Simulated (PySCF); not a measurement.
# CH₇ClSi₂: core binding energies at several levels of theory, part 3 of 4

PySCF 2.14.0. Atoms count from 0. Earlier steps stand in the parts before.

### Step 8. X-ray photoelectron lines: SCAN, X2C

The job: settings as JSON, then the geometry in Å.

```
{"job": {"kind": "xps", "basis": "pcX-1"}, "charge": 0, "multiplicity": 1}
C     -3.004469    -0.388285    -0.295670
Si    -1.836770     1.073736    -0.294927
Si     0.389767     0.447094     0.076976
Cl    -1.875955     1.967285    -2.181959
H     -3.002465    -0.877107     0.691669
H     -2.698859    -1.126976    -1.051661
H     -4.031561    -0.063558    -0.521774
H     -2.285182     2.100386     0.693415
H      0.536678    -0.214808     1.411959
H      0.799769    -0.521979    -0.985803
H      1.286103     1.641000     0.023784
```

Method: delta-SCF UKS SCAN, pcX-1 on the ionised atom, pcseg-1 elsewhere, spin-free X2C.

The program printed:

```text
ground state, core basis on atom 0 (C), 113 functions
  cycle   1  E = -1083.85271902  |g| = 4.14e-01
  cycle   2  E = -1083.82004532  |g| = 5.32e-01
  cycle   3  E = -1083.89937975  |g| = 3.61e-02
  cycle   4  E = -1083.89976908  |g| = 1.47e-02
  cycle   5  E = -1083.89983724  |g| = 4.43e-03
  cycle   6  E = -1083.89984282  |g| = 1.76e-03
  cycle   7  E = -1083.89984222  |g| = 2.56e-04
  E(ground) = -1083.96814486 Eh
hole in C 1s of atom 0
  cycle   1  E = -1072.65495789  |g| = 1.50e+00
  cycle   2  E = -1072.06195645  |g| = 1.73e+00
  cycle   3  E = -1073.17309032  |g| = 3.29e-01
  cycle   4  E = -1073.21266712  |g| = 1.23e-01
  cycle   5  E = -1073.22182624  |g| = 4.21e-02
  cycle   6  E = -1073.22297520  |g| = 6.77e-03
  cycle   7  E = -1073.22300864  |g| = 2.26e-03
  cycle   8  E = -1073.22301685  |g| = 7.34e-04
  cycle   9  E = -1073.22301661  |g| = 2.93e-04
  E(ion) = -1073.28948948 Eh   <S^2> = 0.7668   hole on atom = 1.000   binding energy = 290.581 eV
ground state, core basis on atom 1 (Si), 125 functions
  cycle   1  E = -1083.99670353  |g| = 1.83e-01
  cycle   2  E = -1083.99647989  |g| = 5.19e-02
  cycle   3  E = -1083.99633957  |g| = 5.22e-02
  cycle   4  E = -1083.99711288  |g| = 5.91e-03
  cycle   5  E = -1083.99711660  |g| = 1.11e-03
  cycle   6  E = -1083.99711982  |g| = 1.50e-04
  E(ground) = -1084.02341932 Eh
hole in Si 1s of atom 1
  cycle   1  E = -1015.03538513  |g| = 4.35e+00
  cycle   2  E = -1014.90707177  |g| = 2.23e+00
  cycle   3  E = -1015.48132921  |g| = 9.46e-01
  cycle   4  E = -1016.03581687  |g| = 3.28e-01
  cycle   5  E = -1016.10125410  |g| = 8.49e-02
  cycle   6  E = -1016.10530800  |g| = 4.06e-02
  cycle   7  E = -1016.10643586  |g| = 8.87e-03
  cycle   8  E = -1016.10648052  |g| = 3.15e-03
  cycle   9  E = -1016.10648577  |g| = 8.76e-04
  cycle  10  E = -1016.10648689  |g| = 1.86e-04
  E(ion) = -1016.13907686 Eh   <S^2> = 0.7524   hole on atom = 1.000   binding energy = 1847.227 eV
hole in Si 2p of atom 1
  cycle   1  E = -1079.69170809  |g| = 1.23e+00
  cycle   2  E = -1079.35220924  |g| = 1.26e+00
  cycle   3  E = -1079.93937224  |g| = 3.53e-01
  cycle   4  E = -1080.01990615  |g| = 9.98e-02
  cycle   5  E = -1080.02550841  |g| = 3.79e-02
  cycle   6  E = -1080.02660514  |g| = 7.06e-03
  cycle   7  E = -1080.02662649  |g| = 3.54e-03
  cycle   8  E = -1080.02663600  |g| = 7.29e-04
  cycle   9  E = -1080.02663580  |g| = 2.00e-04
  E(ion) = -1080.06270049 Eh   <S^2> = 0.7519   hole on atom = 1.002   binding energy = 107.777 eV
  2p3/2 = 107.494 eV   2p1/2 = 108.120 eV
ground state, core basis on atom 2 (Si), 125 functions
  cycle   1  E = -1083.99623991  |g| = 1.82e-01
  cycle   2  E = -1083.99616577  |g| = 4.53e-02
  cycle   3  E = -1083.99615800  |g| = 4.14e-02
  cycle   4  E = -1083.99675123  |g| = 5.85e-03
  cycle   5  E = -1083.99675716  |g| = 1.63e-03
  cycle   6  E = -1083.99676243  |g| = 1.44e-04
  E(ground) = -1084.02269205 Eh
hole in Si 1s of atom 2
  cycle   1  E = -1015.06963082  |g| = 4.35e+00
  cycle   2  E = -1015.30267012  |g| = 2.04e+00
  cycle   3  E = -1015.87603211  |g| = 6.25e-01
  cycle   4  E = -1016.09596871  |g| = 2.35e-01
  cycle   5  E = -1016.13205848  |g| = 6.84e-02
  cycle   6  E = -1016.13470690  |g| = 2.19e-02
  cycle   7  E = -1016.13500674  |g| = 4.85e-03
  cycle   8  E = -1016.13501666  |g| = 2.37e-03
  cycle   9  E = -1016.13502134  |g| = 6.84e-04
  cycle  10  E = -1016.13502091  |g| = 1.22e-04
  E(ion) = -1016.16934970 Eh   <S^2> = 0.7525   hole on atom = 1.000   binding energy = 1846.383 eV
hole in Si 2p of atom 2
  cycle   1  E = -1079.72450352  |g| = 1.23e+00
  cycle   2  E = -1079.64769732  |g| = 1.03e+00
  cycle   3  E = -1080.02261016  |g| = 2.04e-01
  cycle   4  E = -1080.04872255  |g| = 8.60e-02
  cycle   5  E = -1080.05311095  |g| = 2.63e-02
  cycle   6  E = -1080.05358490  |g| = 4.31e-03
  cycle   7  E = -1080.05359499  |g| = 2.11e-03
  cycle   8  E = -1080.05359821  |g| = 6.68e-04
  cycle   9  E = -1080.05359768  |g| = 2.97e-04
  E(ion) = -1080.09114846 Eh   <S^2> = 0.7528   hole on atom = 1.002   binding energy = 106.983 eV
  2p3/2 = 106.778 eV   2p1/2 = 107.398 eV
ground state, core basis on atom 3 (Cl), 125 functions
  cycle   1  E = -1084.08126797  |g| = 3.14e-01
  cycle   2  E = -1084.08145648  |g| = 3.53e-02
  cycle   3  E = -1084.08149357  |g| = 2.74e-02
  cycle   4  E = -1084.08176757  |g| = 8.49e-03
  cycle   5  E = -1084.08178050  |g| = 1.74e-03
  cycle   6  E = -1084.08178363  |g| = 2.55e-04
  E(ground) = -1084.13397596 Eh
hole in Cl 1s of atom 3
  cycle   1  E = -978.88911855  |g| = 5.47e+00
  cycle   2  E = -979.52720051  |g| = 2.06e+00
  cycle   3  E = -979.97865721  |g| = 5.99e-01
  cycle   4  E = -980.11767974  |g| = 1.79e-01
  cycle   5  E = -980.13502007  |g| = 6.38e-02
  cycle   6  E = -980.13692383  |g| = 2.43e-02
  cycle   7  E = -980.13721703  |g| = 6.79e-03
  cycle   8  E = -980.13725438  |g| = 1.30e-03
  cycle   9  E = -980.13725313  |g| = 2.99e-04
  E(ion) = -980.19768903 Eh   <S^2> = 0.7521   hole on atom = 1.000   binding energy = 2828.250 eV
hole in Cl 2p of atom 3
  cycle   1  E = -1076.02334168  |g| = 1.70e+00
  cycle   2  E = -1076.13472012  |g| = 1.16e+00
  cycle   3  E = -1076.46960780  |g| = 1.68e-01
  cycle   4  E = -1076.48300159  |g| = 9.33e-02
  cycle   5  E = -1076.48869289  |g| = 2.39e-02
  cycle   6  E = -1076.48899069  |g| = 6.18e-03
  cycle   7  E = -1076.48901909  |g| = 1.61e-03
  cycle   8  E = -1076.48902069  |g| = 4.90e-04
  E(ion) = -1076.55082843 Eh   <S^2> = 0.7517   hole on atom = 1.001   binding energy = 206.348 eV
  2p3/2 = 205.751 eV   2p1/2 = 207.393 eV
```

Wall time 16 s (1 thread of Intel Xeon 6975P-C, shared host); peak memory 0.55 GiB.

Binding energies by hole, beside the orbital energy of the ground state; the difference holds orbital relaxation and, for a density functional, its self-interaction error:

```tsv
hole	stands for	environment	ΔSCF (eV; 2p as the shell's mean)	−ε (eV)	⟨S²⟩
C1s on C0	C0	methyl carbon bonded to Si	290.58	273.6	0.767
Si1s on Si1	Si1	silicon bonded to C, Cl, Si, H	1847.23	1794.4	0.752
Si2p on Si1	Si1	silicon bonded to C, Cl, Si, H	107.70	97.2	0.752
Si1s on Si2	Si2	silicon bonded to Si, 3 H	1846.38	1793.4	0.752
Si2p on Si2	Si2	silicon bonded to Si, 3 H	106.98	96.3	0.753
Cl1s on Cl3	Cl3	chlorine bonded to Si	2828.25	2763.5	0.752
Cl2p on Cl3	Cl3	chlorine bonded to Si	206.30	193.3	0.752
```

With the spin-orbit splitting: Si1 2p3/2 107.49, 2p1/2 108.12 eV; Si2 2p3/2 106.78, 2p1/2 107.40 eV; Cl3 2p3/2 205.75, 2p1/2 207.39 eV. The table gives each 2p level as the mean over the whole 2p shell (two parts 2p3/2, one part 2p1/2), which differs a little from the single hole in the log.

### Step 9. Core-electron binding energies: SCAN, X2C

Same as in step 8 but for these lines:

```diff
@@ -1,2 +1,2 @@
-{"job": {"kind": "xps", "basis": "pcX-1"}, "charge": 0, "multiplicity": 1}
+{"job": {"kind": "xps", "basis": "def2-TZVP"}, "charge": 0, "multiplicity": 1}
 C     -3.004469    -0.388285    -0.295670
```

With the program's defaults for keys left out, this is: delta-SCF UKS SCAN, def2-TZVP on the ionised atom, pcseg-1 elsewhere, spin-free X2C.

The program printed:

```text
ground state, core basis on atom 0 (C), 120 functions
  cycle   1  E = -1083.86876100  |g| = 4.26e-01
  cycle   2  E = -1083.83229343  |g| = 5.51e-01
  cycle   3  E = -1083.91794299  |g| = 3.82e-02
  cycle   4  E = -1083.91839798  |g| = 1.59e-02
  cycle   5  E = -1083.91847353  |g| = 4.94e-03
  cycle   6  E = -1083.91848364  |g| = 1.92e-03
  cycle   7  E = -1083.91848282  |g| = 3.01e-04
  E(ground) = -1083.98712025 Eh
hole in C 1s of atom 0
  cycle   1  E = -1072.67204349  |g| = 1.47e+00
  cycle   2  E = -1072.11155799  |g| = 1.58e+00
  cycle   3  E = -1073.15683940  |g| = 3.72e-01
  cycle   4  E = -1073.21576621  |g| = 1.25e-01
  cycle   5  E = -1073.22572939  |g| = 3.75e-02
  cycle   6  E = -1073.22662497  |g| = 7.48e-03
  cycle   7  E = -1073.22666765  |g| = 2.08e-03
  cycle   8  E = -1073.22667355  |g| = 7.73e-04
  cycle   9  E = -1073.22667512  |g| = 2.92e-04
  E(ion) = -1073.29324557 Eh   <S^2> = 0.7656   hole on atom = 1.000   binding energy = 290.995 eV
ground state, core basis on atom 1 (Si), 122 functions
  cycle   1  E = -1083.94910608  |g| = 4.87e-02
  cycle   2  E = -1083.94871298  |g| = 5.52e-02
  cycle   3  E = -1083.94951866  |g| = 9.09e-03
  cycle   4  E = -1083.94954253  |g| = 1.43e-03
  cycle   5  E = -1083.94954326  |g| = 4.93e-04
  E(ground) = -1083.97680897 Eh
hole in Si 1s of atom 1
  cycle   1  E = -1014.97092809  |g| = 2.95e+00
  cycle   2  E = -1014.67711993  |g| = 1.91e+00
  cycle   3  E = -1015.36361473  |g| = 8.62e-01
  cycle   4  E = -1015.89083314  |g| = 2.16e-01
  cycle   5  E = -1015.91744822  |g| = 7.31e-02
  cycle   6  E = -1015.92133304  |g| = 2.11e-02
  cycle   7  E = -1015.92160408  |g| = 7.38e-03
  cycle   8  E = -1015.92163812  |g| = 1.80e-03
  cycle   9  E = -1015.92163940  |g| = 7.06e-04
  cycle  10  E = -1015.92164138  |g| = 2.53e-04
  E(ion) = -1015.95483954 Eh   <S^2> = 0.7523   hole on atom = 1.000   binding energy = 1850.972 eV
hole in Si 2p of atom 1
  cycle   1  E = -1079.64607211  |g| = 1.19e+00
  cycle   2  E = -1079.21164679  |g| = 1.26e+00
  cycle   3  E = -1079.86389710  |g| = 4.01e-01
  cycle   4  E = -1079.97034571  |g| = 1.01e-01
  cycle   5  E = -1079.97582064  |g| = 4.17e-02
  cycle   6  E = -1079.97718045  |g| = 7.38e-03
  cycle   7  E = -1079.97720920  |g| = 2.73e-03
  cycle   8  E = -1079.97721692  |g| = 7.76e-04
  cycle   9  E = -1079.97721637  |g| = 2.23e-04
  E(ion) = -1080.01520064 Eh   <S^2> = 0.7517   hole on atom = 1.003   binding energy = 107.801 eV
  2p3/2 = 107.526 eV   2p1/2 = 108.142 eV
ground state, core basis on atom 2 (Si), 122 functions
  cycle   1  E = -1083.94126045  |g| = 4.33e-02
  cycle   2  E = -1083.94131190  |g| = 2.69e-02
  cycle   3  E = -1083.94144194  |g| = 8.62e-03
  cycle   4  E = -1083.94146815  |g| = 6.36e-04
  cycle   5  E = -1083.94146633  |g| = 2.87e-04
  E(ground) = -1083.96824933 Eh
hole in Si 1s of atom 2
  cycle   1  E = -1014.99383958  |g| = 2.95e+00
  cycle   2  E = -1015.06721960  |g| = 1.67e+00
  cycle   3  E = -1015.68888905  |g| = 5.61e-01
  cycle   4  E = -1015.92095098  |g| = 1.62e-01
  cycle   5  E = -1015.93652160  |g| = 6.20e-02
  cycle   6  E = -1015.93908481  |g| = 9.57e-03
  cycle   7  E = -1015.93913325  |g| = 3.83e-03
  cycle   8  E = -1015.93914164  |g| = 1.01e-03
  cycle   9  E = -1015.93914238  |g| = 6.07e-04
  cycle  10  E = -1015.93914231  |g| = 2.03e-04
  E(ion) = -1015.97394963 Eh   <S^2> = 0.7524   hole on atom = 1.000   binding energy = 1850.219 eV
hole in Si 2p of atom 2
  cycle   1  E = -1079.66686571  |g| = 1.18e+00
  cycle   2  E = -1079.53517431  |g| = 9.81e-01
  cycle   3  E = -1079.94295958  |g| = 2.51e-01
  cycle   4  E = -1079.98719716  |g| = 8.23e-02
  cycle   5  E = -1079.99091463  |g| = 3.05e-02
  cycle   6  E = -1079.99156268  |g| = 4.88e-03
  cycle   7  E = -1079.99157751  |g| = 1.84e-03
  cycle   8  E = -1079.99158063  |g| = 8.53e-04
  cycle   9  E = -1079.99157991  |g| = 3.01e-04
  E(ion) = -1080.03146189 Eh   <S^2> = 0.7528   hole on atom = 1.003   binding energy = 107.125 eV
  2p3/2 = 106.926 eV   2p1/2 = 107.537 eV
ground state, core basis on atom 3 (Cl), 122 functions
  cycle   1  E = -1083.92923356  |g| = 5.18e-02
  cycle   2  E = -1083.92884962  |g| = 5.85e-02
  cycle   3  E = -1083.92983225  |g| = 1.10e-02
  cycle   4  E = -1083.92985899  |g| = 2.95e-03
  cycle   5  E = -1083.92986063  |g| = 4.93e-04
  E(ground) = -1083.98119318 Eh
hole in Cl 1s of atom 3
  cycle   1  E = -978.72816799  |g| = 3.72e+00
  cycle   2  E = -979.17968063  |g| = 1.66e+00
  cycle   3  E = -979.68083557  |g| = 4.98e-01
  cycle   4  E = -979.81777987  |g| = 1.34e-01
  cycle   5  E = -979.82794479  |g| = 6.09e-02
  cycle   6  E = -979.83002165  |g| = 1.04e-02
  cycle   7  E = -979.83007800  |g| = 3.72e-03
  cycle   8  E = -979.83008990  |g| = 4.84e-04
  E(ion) = -979.89271695 Eh   <S^2> = 0.7518   hole on atom = 1.000   binding energy = 2832.392 eV
hole in Cl 2p of atom 3
  cycle   1  E = -1075.86269285  |g| = 1.62e+00
  cycle   2  E = -1075.89013428  |g| = 1.11e+00
  cycle   3  E = -1076.28389122  |g| = 2.20e-01
  cycle   4  E = -1076.31404626  |g| = 9.55e-02
  cycle   5  E = -1076.31963587  |g| = 3.24e-02
  cycle   6  E = -1076.32022228  |g| = 5.98e-03
  cycle   7  E = -1076.32024559  |g| = 1.25e-03
  cycle   8  E = -1076.32024589  |g| = 6.03e-04
  cycle   9  E = -1076.32024634  |g| = 1.58e-04
  E(ion) = -1076.38156595 Eh   <S^2> = 0.7515   hole on atom = 1.001   binding energy = 206.796 eV
  2p3/2 = 206.216 eV   2p1/2 = 207.837 eV
```

Run time: 17 s. Hardware: 1 thread of Intel Xeon 6975P-C, shared host; peak memory 0.55 GiB.

Binding energies by hole, beside the orbital energy of the ground state; the difference holds orbital relaxation and, for a density functional, its self-interaction error:

```tsv
hole	stands for	environment	ΔSCF (eV; 2p as the shell's mean)	−ε (eV)	⟨S²⟩
C1s on C0	C0	methyl carbon bonded to Si	291.00	273.7	0.766
Si1s on Si1	Si1	silicon bonded to C, Cl, Si, H	1850.97	1795.2	0.752
Si2p on Si1	Si1	silicon bonded to C, Cl, Si, H	107.73	97.1	0.752
Si1s on Si2	Si2	silicon bonded to Si, 3 H	1850.22	1794.4	0.752
Si2p on Si2	Si2	silicon bonded to Si, 3 H	107.13	96.4	0.753
Cl1s on Cl3	Cl3	chlorine bonded to Si	2832.39	2764.2	0.752
Cl2p on Cl3	Cl3	chlorine bonded to Si	206.76	193.4	0.752
```

With the spin-orbit splitting: Si1 2p3/2 107.53, 2p1/2 108.14 eV; Si2 2p3/2 106.93, 2p1/2 107.54 eV; Cl3 2p3/2 206.22, 2p1/2 207.84 eV. The table gives each 2p level as the mean over the whole 2p shell (two parts 2p3/2, one part 2p1/2), which differs a little from the single hole in the log.

(Part 3 of 4 ends here.)
